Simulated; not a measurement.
# BaV3: candidate structures, part 4 of 4

2 trial structures of BaV3 are relaxed, then compared.

DFT PBE, scalar-relativistic, plane waves, PAW.

## (9) Relaxation repeated from the new cell (candidate B)

File input.yaml:

```yaml
crystal:
  lattice:
    - [0.0, 3.378946819, 3.378946819]
    - [3.378946819, 0.0, 3.378946819]
    - [3.378946819, 3.378946819, 0.0]
  atoms:
    - { symbol: Ba, position: [0.0, 0.0, 0.0] }
    - { symbol: V, position: [0.5, 0.5, 0.5], spin: -1.62 }
    - { symbol: V, position: [0.25, 0.25, 0.25], spin: 2.04 }
    - { symbol: V, position: [0.75, 0.75, 0.75], spin: 2.04 }
basis:
  ecutwfc: 420
kpoints:
  mp_grid: { grid: [12, 12, 12] }
hamiltonian:
  xc: pbe
scf:
  occupations: { method: gaussian, width: 0.1 }
output:
  forces: true
  stress: true
  eigenvalues: true
  populations: true
  write_density: true
  write_potential: true
  elf: true
  volumetric_format: npy
magnetization:
  spin_polarized: true
relax:
  adjacent_minimum: "off"
  f_tol: 0.01
  max_steps: 80
  cell: { stress_tol: 0.05 }
```

Run with:

```bash
$ dft run input.yaml --threads 1 --pin off --max-ram 2560MiB --backend cpu --events-out ev --progress --plain --runs-dir out
```

The log of the run:

```text
Warning: RAYON_NUM_THREADS=1 ignored (pool sized by the plan → 1); use --threads N
Engine: dft, aarch64-unknown-linux-gnu
Pseudopotentials: kind: paw
Pseudopotential: Ba, paw, valence charge 10, recommended cutoff 420 eV (normal), Ba.paw
Pseudopotential: V, paw, valence charge 13, recommended cutoff 420 eV (normal), V.paw
Functional definition: PBE
  parameter kappa = 0.804
  parameter beta = 0.06672455060314922
  exchange = pbe_x(kappa = kappa, mu = beta*pi^2/3)
  correlation = pbe_c(beta = beta)
Crystal: 4 atoms, lattice volume = 77.157 Å³
Basis set: ecut = 420 eV, 1459 PW (Γ), exchange–correlation on 64×64×64 points (8 copies of the dense FFT grid, shifted against one another)
Bands: 33, of which v1, the nominal top of the filled ones, is band 25 counted from 1 (24 counted from 0)
Symmetry: 48 space group operations
Space group: Fm-3m (ITA 225), of the structure as read, at distance tolerance 4.3e-5 Å
Magnetic group: BNS 225.116 (UNI 1618), of the structure as read, at distance tolerance 4.3e-5 Å
k-points: 72 of 1728
Non-local potential: Ba, projectors of the file, l = 0: 3, l = 1: 2, l = 2: 2, l = 3: 2
Non-local potential: V, projectors of the file, l = 0: 3, l = 1: 2, l = 2: 3, l = 3: 1
PAW form: soft (Blöchl's): semilocal exchange-correlation on the pseudo side does not see the compensation charge
PAW one-centre angular grid: Ba, 194 points (default); XC on 64 Gauss nodes
PAW one-centre angular grid: V, 590 points (default); XC on 64 Gauss nodes
Initial density: superposition of atomic densities (chi_scale 0.1, normalization cell, long waves kept (reshape's long-wave potential 0.00 eV rms))
Starting moments: Σ|m| = 5.7 μB on 3 of 4 sites
Initial wavefunctions: pseudopotential atomic-orbital guess
Functional: x = pbe(κ = 0.804, μ = 0.2195149727645171), c = pbe(β = 0.06672455060314922)
SCF iter   1: F=—  HF=-14684.167617 eV  |F-HF|=—  |Δ(HF+E_count)|=         —  Δρ=5.56e-2 (↑5.56e-2 ↓4.52e-2)  dr2=6.87e0  dr2_m=4.53e-1  M=2.373 μB ∫|m|=4.829 μB  β_m=0.30  ethr=3.10e-3  ⟨swp⟩=5.4  Hψ=19282  notcnv=0
Mixer restart at iter 1: flushing history
preconditioner: auto → Kerker (q_TF=auto, 2.529 Å⁻¹)  [metal: Δε(μ)=0.012 eV  Ē_g=6.298 eV  σ=0.100 eV  W_gap=0.07  n_scr=14 (ndim 8)  ℏωp=20.3 eV  f_vac=0.000  D(μ)=4.99/eV (n_scr^D=58)]
spin=Collinear: Kerker preconditioning applied to the charge; magnetization (m = ρ↑ − ρ↓) channel mixes plain (no charge-response kernel on spin).
SCF iter   2: F=—  HF=-14681.899615 eV  |F-HF|=—  |Δ(HF+E_count)|=    2.27e0  Δρ=2.40e-2 (↑2.40e-2 ↓2.04e-2)  dr2=1.26e0  dr2_m=1.23e-1  M=2.400 μB ∫|m|=4.939 μB  β_m=0.40  ethr=3.10e-3  ⟨swp⟩=2.8  Hψ=10148  notcnv=0  defer=273
SCF iter   3: F=—  HF=-14681.583305 eV  |F-HF|=—  |Δ(HF+E_count)|=   3.16e-1  Δρ=8.10e-3 (↑8.10e-3 ↓7.73e-3)  dr2=6.81e-2  dr2_m=1.01e-2  M=2.446 μB ∫|m|=5.046 μB  β_m=0.70  ethr=2.57e-3  ⟨swp⟩=2.7  Hψ=7166  notcnv=0  defer=273
SCF iter   4: F=—  HF=-14682.206101 eV  |F-HF|=—  |Δ(HF+E_count)|=         —  Δρ=7.30e-3 (↑7.30e-3 ↓4.68e-3)  dr2=1.90e-2  dr2_m=2.24e-2  M=2.665 μB ∫|m|=5.431 μB  β_m=0.70  ethr=1.39e-4  ⟨swp⟩=2.2  Hψ=10320  notcnv=0  defer=257
Mixer restart at iter 4: flushing history
SCF iter   5: F=—  HF=-14682.230312 eV  |F-HF|=—  |Δ(HF+E_count)|=   2.42e-2  Δρ=4.70e-3 (↑3.63e-3 ↓4.70e-3)  dr2=4.64e-3  dr2_m=1.15e-2  M=2.696 μB ∫|m|=5.592 μB  β_m=0.85  ethr=3.88e-5  ⟨swp⟩=2.4  Hψ=8022  notcnv=0  defer=257
SCF iter   6: F=—  HF=-14682.234245 eV  |F-HF|=—  |Δ(HF+E_count)|=   3.93e-3  Δρ=3.83e-3 (↑3.83e-3 ↓1.88e-3)  dr2=4.34e-3  dr2_m=5.26e-3  M=2.738 μB ∫|m|=5.790 μB  β_m=0.90  ethr=9.47e-6  ⟨swp⟩=2.2  Hψ=9161  notcnv=0  defer=257
SCF iter   7: F=—  HF=-14682.233640 eV  |F-HF|=—  |Δ(HF+E_count)|=   6.05e-4  Δρ=2.12e-3 (↑2.12e-3 ↓8.39e-4)  dr2=2.44e-3  dr2_m=1.31e-3  M=2.730 μB ∫|m|=5.908 μB  β_m=0.87  ethr=8.86e-6  ⟨swp⟩=2.0  Hψ=9184  notcnv=0  defer=258
SCF iter   8: F=—  HF=-14682.233764 eV  |F-HF|=—  |Δ(HF+E_count)|=   1.24e-4  Δρ=3.58e-4 (↑2.33e-4 ↓3.58e-4)  dr2=5.06e-5  dr2_m=4.97e-5  M=2.729 μB ∫|m|=5.885 μB  β_m=0.93  ethr=4.97e-6  ⟨swp⟩=2.0  Hψ=6282  notcnv=0  defer=258
SCF iter   9: F=—  HF=-14682.233744 eV  |F-HF|=—  |Δ(HF+E_count)|=   1.92e-5  Δρ=1.31e-4 (↑1.31e-4 ↓5.86e-5)  dr2=2.06e-5  dr2_m=3.97e-6  M=2.730 μB ∫|m|=5.881 μB  β_m=0.87  ethr=1.03e-7  ⟨swp⟩=2.0  Hψ=8330  notcnv=0  defer=257
SCF iter  10: F=—  HF=-14682.233745 eV  |F-HF|=—  |Δ(HF+E_count)|=   2.43e-7  Δρ=1.42e-5 (↑1.42e-5 ↓1.01e-5)  dr2=3.21e-7  dr2_m=5.11e-8  M=2.729 μB ∫|m|=5.884 μB  β_m=0.90  ethr=4.19e-8  ⟨swp⟩=2.2  Hψ=6942  notcnv=0  defer=257
SCF iter  11: F=—  HF=-14682.233745 eV  |F-HF|=—  |Δ(HF+E_count)|=   3.60e-7  Δρ=3.07e-5 (↑9.88e-6 ↓3.07e-5)  dr2=6.69e-7  dr2_m=2.51e-7  M=2.728 μB ∫|m|=5.884 μB  β_m=0.90  ethr=6.56e-10  ⟨swp⟩=2.0  Hψ=8253  notcnv=0  defer=257
SCF iter  12: F=—  HF=-14682.233745 eV  |F-HF|=—  |Δ(HF+E_count)|=   1.52e-7  Δρ=1.86e-5 (↑7.88e-6 ↓1.86e-5)  dr2=1.74e-7  dr2_m=1.10e-7  M=2.728 μB ∫|m|=5.884 μB  β_m=0.94  ethr=6.56e-10  ⟨swp⟩=2.0  Hψ=5972  notcnv=0  defer=257
SCF iter  13: F=—  HF=-14682.233745 eV  |F-HF|=—  |Δ(HF+E_count)|=   5.70e-9  Δρ=2.92e-6 (↑1.86e-6 ↓2.92e-6)  dr2=3.48e-9  dr2_m=3.68e-9  M=2.728 μB ∫|m|=5.884 μB  β_m=0.92  ethr=3.55e-10  ⟨swp⟩=2.1  Hψ=7514  notcnv=0  defer=257
SCF iter  14: F=-14682.233745 eV  HF=-14682.233745 eV  |F-HF|=3.00e-9  |Δ(HF+E_count)|=  9.88e-10  Δρ=1.11e-6 (↑8.28e-7 ↓1.11e-6)  dr2=3.31e-9  dr2_m=2.11e-10  M=2.728 μB ∫|m|=5.884 μB  ethr=7.10e-12  ⟨swp⟩=11.6  Hψ=30249  notcnv=0
SCF 1 converged in 14 iterations: F = -14682.233745 eV  dr2 = 3.31e-9
relax step   1: F+E_penalty+E_count = -14682.23374505 eV  Δ(F+E_penalty+E_count) = +0.000e0 eV  max|allowed force component| = 1.156e-17 eV/Å  Δτ_max = 0.0000 Å  P = +0.007 GPa  Ω = 77.157 Å³  (14 SCF iters, dr2 threshold 1.00e-7 eV, accepted)
Initial density: handed on by an earlier stage of this run
Starting moments: Σ|m| = 5.7 μB on 3 of 4 sites; this step starts from the density that it was given
Initial wavefunctions: pseudopotential atomic-orbital guess (no wavefunctions were taken with the density)
iter 1 solved again at ethr=1.35e-7 eV; its pass at ethr=3.10e-3 eV (dr2=6.61e-5 eV) is discarded
SCF iter   1: F=—  HF=-14682.233743 eV  |F-HF|=—  |Δ(HF+E_count)|=         —  Δρ=3.34e-7 (↑1.76e-7 ↓3.34e-7)  dr2=5.34e-11  dr2_m=3.69e-11  M=2.728 μB ∫|m|=5.884 μB  β_m=0.65  ethr=1.35e-7  ⟨swp⟩=3.8  Hψ=32350  notcnv=0
eigensolver tolerance schedule: the retry pair's looser diagonalisation over-reported the residual by 1237983.01 of it (diagonalisation noise at an unbounded share of the residual, at the tolerance the schedule requests for it); recorded, not acted on — ethr = c·dr2/N_el stays at c = 1.0e-1
preconditioner: auto → Kerker (q_TF=auto, 2.037 Å⁻¹)  [metal: Δε(μ)=0.003 eV  Ē_g=5.650 eV  σ=0.100 eV  W_gap=0.01  n_scr=14 (ndim 8)  ℏωp=20.3 eV  f_vac=0.000  D(μ)=4.94/eV (n_scr^D=58)]
spin=Collinear: Kerker preconditioning applied to the charge; magnetization (m = ρ↑ − ρ↓) channel mixes plain (no charge-response kernel on spin).
SCF iter   2: F=—  HF=-14682.233745 eV  |F-HF|=—  |Δ(HF+E_count)|=   2.19e-6  Δρ=2.09e-7 (↑2.09e-7 ↓1.93e-7)  dr2=2.49e-11  dr2_m=2.37e-11  M=2.728 μB ∫|m|=5.884 μB  β_m=0.65  ethr=1.00e-12  ⟨swp⟩=4.5  Hψ=13771  notcnv=0
SCF iter   3: F=—  HF=-14682.233745 eV  |F-HF|=—  |Δ(HF+E_count)|=  1.46e-11  Δρ=1.13e-7 (↑9.40e-8 ↓1.13e-7)  dr2=7.71e-12  dr2_m=6.23e-12  M=2.728 μB ∫|m|=5.884 μB  β_m=0.82  ethr=1.00e-12  ⟨swp⟩=1.0  Hψ=4752  notcnv=0
SCF iter   4: F=-14682.233745 eV  HF=-14682.233745 eV  |F-HF|=1.82e-12  |Δ(HF+E_count)|=    0.00e0  Δρ=4.55e-8 (↑3.74e-8 ↓4.55e-8)  dr2=5.94e-12  dr2_m=1.09e-13  M=2.728 μB ∫|m|=5.884 μB  ethr=1.00e-12  ⟨swp⟩=5.4  Hψ=21768  notcnv=0
SCF 2 converged in 4 iterations: F = -14682.233745 eV  dr2 = 5.94e-12
relax step   2: F+E_penalty+E_count = -14682.23374505 eV  Δ(F+E_penalty+E_count) = -2.879e-9 eV  max|allowed force component| = 2.313e-17 eV/Å  Δτ_max = 0.0000 Å  P = +0.007 GPa  Ω = 77.157 Å³  stress off target by 7.44e-3 GPa  SCF on the basis re-selected at this cell (its energy is not comparable with the rows above)  (4 SCF iters)
basis re-selected at this cell: Δ(F+E_penalty+E_count) = -2.879e-9 eV, ΔP = -0.000 GPa vs the last step (what re-selecting the basis moved, of the pressure what is left beyond the Pulay correction that the steps carried, after the strain that the cell walked since its last selection, with what the two solves' SCF thresholds leave and, on support functions, any second-order correction that the steps lacked; it is no measure of the basis error at this ecutwfc). This SCF's stress stands 7.44e-3 GPa from its target on what of the cell is left free (relax.cell.stress_tol is 5.00e-2 GPa) and its largest allowed force component is 2.31e-17 eV/Å (relax.f_tol is 1.00e-2 eV/Å): within both
SCF converged after 4 iterations
Magnetization: 2.7282 μB (25.8641 up, 23.1359 down)
Absolute magnetization: 5.8848 μB (∫|ρ↑−ρ↓|, with the PAW one-centre terms)
Spin contamination: 0.9890 ħ² per cell (⟨S²⟩ above its minimum at these occupations)
Per-site moments (μB) at R_I (Å): [(0.09485048367828842, 1.2070796856073798), (-1.4746796978325782, 1.2070796856073802), (1.8536310721690379, 1.2070796856073804), (1.8536310721690374, 1.2070796856073798)]
Free energy (F): -14682.233745 eV
Harris-Foulkes:  -14682.233745 eV  (|F-HF|=1.82e-12)
Internal energy: -14682.209043 eV  (E = F + TS)
E sigma→0 (E₀):  -14682.221394 eV
Entropy (-TS):   -0.024702 eV (-6.175 meV/atom)
Fermi energy:    13.626002 eV
--- Per-component energies (eV) ---
  E_band       = -541.044821
  E_kinetic    = 1174.774263
  E_local      = -3580.684930  (includes V_loc(G=0)·N_el)
  E_nonlocal   = -67.334228
  E_hartree    = 1598.756401
  E_xc         = -556.612638
  E_vxc        = -628.319349  (∫ρ·V_xc dr)
  E_paw        = -8569.992197  (= ΣΔE_a)
  E_vpaw       = -636.994159  (= ΣTr[D̂ρ^β])
  E_aug_tail   = 0.000768  (compensation charges beyond the density's cutoff)
  E_ewald      = -4681.116483
  E_smearing   = -0.024702  (= −TS)
  E_closure    = 0.000000  (closes the sum)
  Σ components = -14682.233745   (vs F -14682.233745, Δ=0.00e0)
--- Forces (eV/Å), atoms counted from 1 ---
  atom   1  Ba     0.00000000    -0.00000000    -0.00000000
  atom   2  V      0.00000000    -0.00000000    -0.00000000
  atom   3  V      0.00000000     0.00000000    -0.00000000
  atom   4  V      0.00000000     0.00000000     0.00000000
  max |Σ_I F_I| component: 5.55e-17 eV/Å
--- Stress (GPa, compression-positive) ---
        0.007436       0.000000       0.000000
       -0.000000       0.007436      -0.000000
        0.000000      -0.000000       0.007436
  P = ⅓ Tr σ = 0.0074 GPa (0.074 kbar)
--- Band table (eV; the first three rows and the last of 144) ---
  k-point 0 ↑: bands = ["-50.9899", "-50.9801", "-49.3895", "-24.8748", "-24.8748", "-24.8748", "-24.8413", "-24.8413", "-24.8413", "-23.2339", "-23.2339", "-23.2339", "-13.1396", "1.2480", "1.2480", "1.2480", "8.7849", "11.2641", "11.2641", "12.8356", "12.8356", "12.8356", "13.1392", "13.1392", "13.1392", "13.5257", "13.5257", "13.5257", "14.7920", "14.7920", "15.6152", "15.6152", "17.6746"]
  k-point 1 ↑: bands = ["-50.9897", "-50.9803", "-49.3896", "-24.8747", "-24.8743", "-24.8743", "-24.8419", "-24.8419", "-24.8417", "-23.2340", "-23.2338", "-23.2338", "-13.1368", "1.2192", "1.2459", "1.2459", "8.9097", "11.3033", "11.3033", "12.6013", "12.7736", "12.7736", "13.1898", "13.1898", "13.2013", "13.5267", "13.5267", "13.6384", "14.8261", "14.8261", "15.5989", "15.5989", "17.2282"]
  k-point 2 ↑: bands = ["-50.9892", "-50.9807", "-49.3896", "-24.8742", "-24.8729", "-24.8729", "-24.8438", "-24.8438", "-24.8431", "-23.2344", "-23.2335", "-23.2335", "-13.1292", "1.1434", "1.2402", "1.2402", "9.2586", "11.4160", "11.4160", "12.2946", "12.6798", "12.6798", "13.1058", "13.2126", "13.2126", "13.5541", "13.5541", "13.8678", "14.9318", "14.9318", "15.5591", "15.5591", "16.5255"]
  k-point 71 ↓: bands = ["-50.8241", "-49.2352", "-49.2352", "-24.6687", "-24.6654", "-24.6654", "-23.1488", "-23.1463", "-23.1168", "-23.1168", "-23.0928", "-23.0926", "-13.0236", "1.1648", "1.1648", "1.2929", "10.9504", "11.9050", "11.9050", "12.8598", "13.2071", "13.5256", "13.5256", "13.7206", "13.7376", "14.4044", "14.4044", "14.6464", "15.6832", "15.7705", "15.7705", "16.1232", "16.6280"]
--- Relaxed structure (1 steps of the walk, 1 accepted, 1 SCFs on fresh bases) ---
  F+E_penalty+E_count = -14682.23374505 eV   max|allowed force component| = 2.313e-17 eV/Å   (the final SCF, on the basis selected at the relaxed cell)
  cell:  # Å, volume = 77.1568 Å³
    - [0.0, 3.378946819, 3.378946819]
    - [3.378946819, 0.0, 3.378946819]
    - [3.378946819, 3.378946819, 0.0]
  atoms:
    - { symbol: Ba, position: [0.0, 0.0, 0.0] }
    - { symbol: V, position: [0.5, 0.5, 0.5] }
    - { symbol: V, position: [0.25, 0.25, 0.25] }
    - { symbol: V, position: [0.7500000000000001, 0.7500000000000001, 0.7500000000000001] }
--- Löwdin populations: 4 sites ---
  site symbol       q [e]    m [muB]
     0     Ba      8.4926     0.0832
     1      V     13.0078    -1.8439
     2      V     13.0707     2.1747
     3      V     13.0707     2.1747
  spilling = 0.027718 (of n_electrons = 49.000000)
```

It took 69 s on 1 thread of Arm Neoverse V1, shared host; peak memory 0.58 GiB.

Step by step:

| step | energy from step 1 (eV/cell) | largest force component (eV/Å) | pressure (GPa) | volume (Å³) |
| --- | --- | --- | --- | --- |
| 1 | 0.0000 | 0.0000 | 0.01 | 77.16 |
| 2 | 0.0000 | 0.0000 | 0.01 | 77.16 |

Step 1 is the start. Step 2 repeats the geometry before it on a plane-wave basis chosen anew for that cell, so its energy need not be comparable with the rows above.

Lengths and angles in the start's conventional setting:

|  | before | after | change |
| --- | --- | --- | --- |
| a (Å) | 6.758 | 6.758 | 0.0 % |
| b (Å) | 6.758 | 6.758 | 0.0 % |
| c (Å) | 6.758 | 6.758 | 0.0 % |
| volume (Å³/atom) | 19.29 | 19.29 | 0.0 % |
| shortest distance (Å) | 2.926 | 2.926 | 0.0 % |
| space group (0.01 Å) | Fm-3m | Fm-3m | same |

The run keeps the 48 symmetry operations of the start, so it could not have lowered the symmetry.

Site by site:

| atom | moment in the atom's sphere (μB) | Löwdin electrons |
| --- | --- | --- |
| Ba1 | 0.09 | 8.49 |
| V2 | -1.47 | 13.01 |
| V3 | 1.85 | 13.07 |
| V4 | 1.85 | 13.07 |

The Löwdin counts miss 1.36 of the 49 electrons, which the atomic orbitals do not span, so they are no charges.

Axes a, b and c in the maps are those of this run's conventional cell (a, b, c = 6.758, 6.758, 6.758 Å).

Density in a lattice plane of the grid's cell (edges 6.76 and 6.76 Å, at 0.000 of the third edge), which holds Ba and V.

Ten even steps from '0' (0.14 e/Å³) to '9' (16.81 e/Å³):
```
000000000014641000000000
000000000000100000000000
000000000000000000000000
000000000000000000000000
000000000000000000000000
000000000000000000000000
000000000000000000000000
100000000000000000000000
641000000000000000000014
972000000000000000000027
641000000000000000000014
100000000000000000000000
000000000000000000000000
000000000000000000000000
000000000000000000000000
000000000000000000000000
000000000000000000000000
000000000000100000000000
000000000014641000000000
000000000027972000000000
```
Columns run along the first of these edges and rows up along the second, over one cell in 24 and 20 even steps from the bottom left corner. Atoms in the plane (fractional): Ba at (0.00, 0.00), Ba at (0.50, 0.50), V at (0.00, 0.50), V at (0.50, 0.00).

ELF in the same plane.

Values, 12 rows by 12 columns:
```
0.60 0.83 0.43 0.25 0.21 0.37 0.65 0.37 0.21 0.25 0.43 0.83
0.60 0.43 0.23 0.45 0.53 0.21 0.09 0.21 0.53 0.45 0.23 0.43
0.16 0.25 0.45 0.54 0.45 0.25 0.16 0.25 0.45 0.54 0.45 0.25
0.09 0.21 0.53 0.45 0.23 0.43 0.60 0.43 0.23 0.45 0.53 0.21
0.65 0.37 0.21 0.25 0.43 0.83 0.60 0.83 0.43 0.25 0.21 0.37
0.67 0.65 0.09 0.16 0.60 0.60 0.04 0.60 0.60 0.16 0.09 0.65
0.65 0.37 0.21 0.25 0.43 0.83 0.60 0.83 0.43 0.25 0.21 0.37
0.09 0.21 0.53 0.45 0.23 0.43 0.60 0.43 0.23 0.45 0.53 0.21
0.16 0.25 0.45 0.54 0.45 0.25 0.16 0.25 0.45 0.54 0.45 0.25
0.60 0.43 0.23 0.45 0.53 0.21 0.09 0.21 0.53 0.45 0.23 0.43
0.60 0.83 0.43 0.25 0.21 0.37 0.65 0.37 0.21 0.25 0.43 0.83
0.04 0.60 0.60 0.16 0.09 0.65 0.67 0.65 0.09 0.16 0.60 0.60
```
Columns run along the first of these edges and rows up along the second, over one cell in 12 and 12 even steps from the bottom left corner. Atoms in the plane (fractional): Ba at (0.00, 0.00), Ba at (0.50, 0.50), V at (0.00, 0.50), V at (0.50, 0.00).

Both are smooth fields of the valence electrons: close to the nuclei they are not physical.

Spin density (up less down) in a lattice plane of the grid's cell (edges 6.76 and 6.76 Å, at 0.000 of the third edge), which holds Ba and V.

Values in e/Å³, 12 rows by 12 columns:
```
 0.00  0.01  0.00  0.00 -0.03 -0.18 -0.48 -0.18 -0.03  0.00  0.00  0.01
-0.01  0.00  0.02  0.01  0.00 -0.03 -0.06 -0.03  0.00  0.01  0.02  0.00
-0.01  0.00  0.01  0.02  0.01  0.00 -0.01  0.00  0.01  0.02  0.01  0.00
-0.06 -0.03  0.00  0.01  0.02  0.00 -0.01  0.00  0.02  0.01  0.00 -0.03
-0.48 -0.18 -0.03  0.00  0.00  0.01  0.00  0.01  0.00  0.00 -0.03 -0.18
-1.90 -0.48 -0.06 -0.01 -0.01  0.00  0.01  0.00 -0.01 -0.01 -0.06 -0.48
-0.48 -0.18 -0.03  0.00  0.00  0.01  0.00  0.01  0.00  0.00 -0.03 -0.18
-0.06 -0.03  0.00  0.01  0.02  0.00 -0.01  0.00  0.02  0.01  0.00 -0.03
-0.01  0.00  0.01  0.02  0.01  0.00 -0.01  0.00  0.01  0.02  0.01  0.00
-0.01  0.00  0.02  0.01  0.00 -0.03 -0.06 -0.03  0.00  0.01  0.02  0.00
 0.00  0.01  0.00  0.00 -0.03 -0.18 -0.48 -0.18 -0.03  0.00  0.00  0.01
 0.01  0.00 -0.01 -0.01 -0.06 -0.48 -1.90 -0.48 -0.06 -0.01 -0.01  0.00
```
Columns run along the first of these edges and rows up along the second, over one cell in 12 and 12 even steps from the bottom left corner. Atoms in the plane (fractional): Ba at (0.00, 0.00), Ba at (0.50, 0.50), V at (0.00, 0.50), V at (0.50, 0.00).

Maxima of ELF outside the ion cores: 0.58 between the atoms, 1.7 Å from V.

## (10) What came out

What follows sums up all 4 parts.

Formation energies count from the elements, computed with the same settings in runs not shown here.

| candidate | start | space group at the end | atoms | volume (Å³/atom) | energy above the lowest (meV/atom) | gap on the mesh (eV) | formation energy (eV/atom) | largest moment (μB) |
| --- | --- | --- | --- | --- | --- | --- | --- | --- |
| B | BiF3 (D0_3) type (Fm-3m, No. 225) | Fm-3m | 4 | 19.29 | 0.0 | 0.00 | +1.138 | 1.85 |
| A | Cu3Au (L1_2) type (Pm-3m, No. 221) | Pm-3m | 4 | 18.16 | 277.6 | 0.00 | +1.416 | 0.00 |

**Reading.** The lowest is B, in Fm-3m; A follows 278 meV/atom higher. Other structures, not tried here, may lie lower. The lowest formation energy here, +1.14 eV/atom, is positive, so the elements lie lower than the structures tried; another structure of the compound can lie lower.
